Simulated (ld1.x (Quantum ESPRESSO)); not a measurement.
# A TM potential for Ni, from input to tests

Task: generate the file, and judge it by its errors in other configurations, its logarithmic derivatives, its ghosts and its cutoff.

Method: ld1.x (Quantum ESPRESSO) 7.5, LDA (PW92), scalar-relativistic.

## 1. Starting point

The settings as typed:

```json
{
 "element": "nickel (Ni, Z = 28)",
 "type": "norm-conserving Troullier–Martins (Kleinman–Bylander form)",
 "frozen core": "[Ar]",
 "valence charge": "10",
 "reference configuration": "3d8 4s1.5 4p0.5",
 "partial waves": "4p (bound): rc 3.20 bohr; 3d (bound): rc 1.50 bohr; 4s (bound): rc 2.25 bohr",
 "local potential": "the s channel",
 "core correction": "Bessel-smoothed model core inside 1.10 bohr"
}
```

The nodes and maxima of the atom's own shells, from an earlier all-electron run, set the scale for the radii.

All-electron outer shells of the reference configuration (LDA (PW92), scalar-relativistic, ld1.x):

```json
{"shell": "3s", "level (eV)": "-111.53", "outermost node (bohr)": "0.30", "outermost maximum (bohr)": "0.64"}
{"shell": "3p", "level (eV)": "-72.29", "outermost node (bohr)": "0.27", "outermost maximum (bohr)": "0.65"}
{"shell": "3d", "level (eV)": "-10.15", "outermost node (bohr)": "–", "outermost maximum (bohr)": "0.63"}
{"shell": "4s", "level (eV)": "-6.53", "outermost node (bohr)": "0.92", "outermost maximum (bohr)": "2.18"}
{"shell": "4p", "level (eV)": "-1.85", "outermost node (bohr)": "1.00", "outermost maximum (bohr)": "3.06"}
```

## 2. The generation run

File Ni.in:

```
 &input
   title='Ni', zed=28., rel=1, dft='PW', iswitch=3,
   config='[Ar] 3d8 4s1.5 4p0.5',
   nld=3, rlderiv=3.50, eminld=-3.0, emaxld=5.0, deld=0.02
 /
 &inputp
   pseudotype=2, tm=.true., lloc=0,
   nlcc=.true., new_core_ps=.true., rcore=1.10,
   file_pseudopw='Ni.UPF', file_wfcaegen='ae.wfc', file_wfcncgen='nc.wfc', file_beta='beta', file_chi='chi'
 /
3
4P  2  1   0.50   0.00  3.20  3.20  0.0
3D  3  2   8.00   0.00  1.50  1.50  0.0
4S  1  0   1.50   0.00  2.25  2.25  0.0
 &test
   configts(1)='3d8 4s1.5 4p0.5'
 /
```

Started as:

```console
$ ld1.x < Ni.in > Ni.out
```

The output, Ni.out (without the banner and most projector matrices):

```text
     Program LD1 v.7.5
     --------------------------- All-electron run ----------------------------

     Ni
     scalar relativistic calculation

     atomic number is 28.00
     dft =PW   lsd =0 sic =0 latt =0  beta=0.20 tr2=1.0E-14
     Exchange-correlation= PW
                           (   1   4   0   0   0   0   0)
     mesh =1195 r(mesh) =  98.77016 a.u. xmin = -7.00 dx = 0.01250
     1 Ry =  13.60569312 eV, c = 137.03599908

     n l     nl                  e(Ry)          e(Ha)          e(eV)
     1 0     1S 1( 2.00)      -602.4057      -301.2029     -8196.1476
     2 0     2S 1( 2.00)       -72.0882       -36.0441      -980.8103
     2 1     2P 1( 6.00)       -62.1165       -31.0583      -845.1386
     3 0     3S 1( 2.00)        -8.1973        -4.0987      -111.5306
     3 1     3P 1( 6.00)        -5.3133        -2.6567       -72.2916
     3 2     3D 1( 8.00)        -0.7457        -0.3729       -10.1464
     4 0     4S 1( 1.50)        -0.4796        -0.2398        -6.5252
     4 1     4P 1( 0.50)        -0.1358        -0.0679        -1.8473

     final scf error:  7.6E-15 reached in  31 iterations

     Etot =   -3035.950921 Ry,   -1517.975460 Ha,  -41306.216561 eV

     Ekin =    3076.781576 Ry,    1538.390788 Ha,   41861.745929 eV
     Encl =   -7289.941547 Ry,   -3644.970774 Ha,  -99184.707579 eV
     Eh   =    1298.550796 Ry,     649.275398 Ha,   17667.683636 eV
     Exc  =    -121.341745 Ry,     -60.670873 Ha,   -1650.938548 eV

     normalization and overlap integrals

     s(1S/1S) =  1.000000  <r> =   0.0542  <r2> =    0.0039  r(max) =   0.0353
     s(2S/2S) =  1.000000  <r> =   0.2454  <r2> =    0.0711  r(max) =   0.2055
     s(2P/2P) =  1.000000  <r> =   0.2155  <r2> =    0.0570  r(max) =   0.1641
     s(3S/3S) =  1.000000  <r> =   0.7416  <r2> =    0.6358  r(max) =   0.6410
     s(3P/3P) =  1.000000  <r> =   0.7795  <r2> =    0.7184  r(max) =   0.6491
     s(3D/3D) =  1.000000  <r> =   1.0057  <r2> =    1.3669  r(max) =   0.6252
     s(4S/4S) =  1.000000  <r> =   2.7401  <r2> =    8.7684  r(max) =   2.1821
     s(4P/4P) =  1.000000  <r> =   4.0999  <r2> =   20.3267  r(max) =   3.0581

     ------------------------ End of All-electron run ------------------------

     --------------------- Generating NC pseudopotential ---------------------

      Generating local pot.: lloc=0, matching radius rcloc =   2.2500

      Computing core charge for nlcc:

       r > 1.11 : true rho core
      Core charge pseudized with two Bessel functions
      Integrated core pseudo-charge :   9.23

      Wfc   4P  rcut= 3.215  Using Troullier-Martins method

      Wfc   3D  rcut= 1.519  Using Troullier-Martins method

     ------------------- End of pseudopotential generation -------------------

     [... the all-electron block is printed once more ...]


     Computing logarithmic derivative in   3.48708
     Computing logarithmic derivative in   3.48708
     Computing the partial wave expansion
       no projector for channel:   0
     R is outside the sphere for l=    1 j= 0.00
     R is outside the sphere for l=    2 j= 0.00

     ---------------------- Testing the pseudopotential ----------------------

     Ni
     scalar relativistic calculation

     atomic number is 28.00   valence charge is 10.00
     dft =PW   lsd =0 sic =0 latt =0  beta=0.20 tr2=1.0E-14
     mesh =1195 r(mesh) =  98.77016 xmin = -7.00 dx = 0.01250

     n l     nl             e AE (Ry)        e PS (Ry)    De AE-PS (Ry)
     3 2     3D   1( 8.00)       -0.74575       -0.74575        0.00000
     1 0     4S   1( 1.50)       -0.47959       -0.47959        0.00000
     2 1     4P   1( 0.50)       -0.13577       -0.13577        0.00000

     eps = 3.3E-15  iter =  9

     Etot =   -3035.950921 Ry,   -1517.975460 Ha,  -41306.216561 eV
     Etotps =   -93.313488 Ry,     -46.656744 Ha,   -1269.594684 eV

     Ekin =     105.585617 Ry,      52.792808 Ha,    1436.565503 eV
     Encl =    -113.504877 Ry,     -56.752438 Ha,   -1544.312521 eV
     Ehrt =      70.460464 Ry,      35.230232 Ha,     958.663448 eV
     Ecxc =     -35.944182 Ry,     -17.972091 Ha,    -489.045507 eV
     (Ecc =     -17.943647 Ry,      -8.971823 Ha,    -244.135753 eV)
     Epseu=    -119.910510 Ry,     -59.955255 Ha,   -1631.465607 eV

     ---------------------- End of pseudopotential test ----------------------
```

Wall time 3.7 s (1 thread of Intel Xeon Platinum 8488C, shared host). This counts the later configuration tests of the new file too.

Partial waves on a coarse radial grid (AE all-electron, PS pseudo):

```csv
r (bohr),4p AE,4p PS,3d AE,3d PS
0.160,0.0979,0.0039,0.2460,0.0544
0.320,-0.0591,0.0154,0.6825,0.3444
0.480,-0.1687,0.0342,0.9257,0.7805
0.640,-0.1715,0.0598,0.9813,1.0652
0.800,-0.1104,0.0916,0.9352,1.0765
0.960,-0.0239,0.1285,0.8485,0.9338
1.120,0.0669,0.1695,0.7516,0.7784
1.280,0.1519,0.2133,0.6577,0.6609
1.440,0.2272,0.2584,0.5719,0.5720
1.600,0.2918,0.3033,0.4959,0.4959
1.760,0.3458,0.3463,0.4293,0.4293
1.920,0.3900,0.3857,0.3716,0.3716
2.080,0.4256,0.4204,0.3216,0.3216
2.240,0.4534,0.4492,0.2784,0.2784
2.400,0.4744,0.4719,0.2412,0.2412
2.560,0.4896,0.4885,0.2090,0.2090
2.720,0.4998,0.4994,0.1812,0.1812
2.880,0.5055,0.5054,0.1572,0.1572
3.040,0.5075,0.5075,0.1364,0.1364
3.200,0.5064,0.5064,0.1184,0.1184
3.360,0.5025,0.5025,0.1028,0.1028
3.520,0.4964,0.4964,0.0892,0.0892
3.680,0.4884,0.4884,0.0775,0.0775
3.840,0.4789,0.4789,0.0673,0.0673
4.000,0.4681,0.4681,0.0585,0.0585
4.160,0.4562,0.4562,0.0509,0.0509
```

[end of part 1 of 2]
